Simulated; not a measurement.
# TiNF: the cost of one run

Computed with an electronic-structure code (DFT PBE+U, scalar-relativistic, plane waves, PAW, unless a step's input says otherwise).

### 1 The starting structure

Symmetry: Pmmn, No. 59, orthorhombic system. The conventional cell has a = 3.062 Å, b = 3.964 Å, c = 7.871 Å, α = 90.00°, β = 90.00°, γ = 90.00°. Ti (site symmetry mm2) has 4 N at 2.01 Å and 2 F at 2.04 Å as nearest neighbours. Around N (site symmetry mm2) lie 4 Ti at 2.01 Å. F (site symmetry mm2) is surrounded by 2 Ti at 2.04 Å.

As a file:

```cif
data_structure
_symmetry_space_group_name_H-M 'P 1'
_symmetry_Int_Tables_number 1
_cell_length_a 3.0620
_cell_length_b 3.9644
_cell_length_c 7.8708
_cell_angle_alpha 90.000
_cell_angle_beta 90.000
_cell_angle_gamma 90.000
_cell_volume 95.54
loop_
_atom_site_label
_atom_site_type_symbol
_atom_site_fract_x
_atom_site_fract_y
_atom_site_fract_z
_atom_site_occupancy
Ti1 Ti 0.50000 0.00000 0.89591 1
Ti2 Ti 0.00000 0.50000 0.10409 1
N1 N 0.50000 0.50000 0.93932 1
N2 N 0.00000 0.00000 0.06068 1
F1 F 0.00000 0.00000 0.72462 1
F2 F 0.50000 0.50000 0.27538 1
```

The structure comes from the Materials Project (structure only).

### 2 The base run

input.yaml reads:

```yaml
crystal:
  lattice:
    - [3.062004, 0.0, 0.0]
    - [0.0, 3.964387, 0.0]
    - [0.0, 0.0, 7.870826]
  atoms:
    - { symbol: Ti, position: [0.5, 0.0, 0.895914] }
    - { symbol: Ti, position: [0.0, 0.5, 0.104086] }
    - { symbol: "N", position: [0.5, 0.5, 0.939316] }
    - { symbol: "N", position: [0.0, 0.0, 0.060684] }
    - { symbol: F, position: [0.0, 0.0, 0.724624] }
    - { symbol: F, position: [0.5, 0.5, 0.275376] }
basis:
  ecutwfc: 420
  fft_grid_basis: typed
kpoints:
  mp_grid: { grid: [8, 6, 4] }
hamiltonian:
  xc: pbe
  hubbard: { sites: [{ species: Ti, l: d, u_eff: 4.0 }] }
  pseudopotentials: { kind: paw }
scf:
  occupations: { method: gaussian, width: 0.05 }
output:
  forces: true
  stress: true
  eigenvalues: true
  bader: true
  write_density: true
  volumetric_format: npy
  elf: true
```

Launch:

```bash
> dft run input.yaml --threads 2 --pin off --max-ram 4096MiB --backend cpu --events-out ev --progress --plain --runs-dir out
```

Q: Estimate wall time and peak memory on 2 threads of Arm Neoverse N1, shared host.

About 58 s, with a peak of 0.54 GiB.
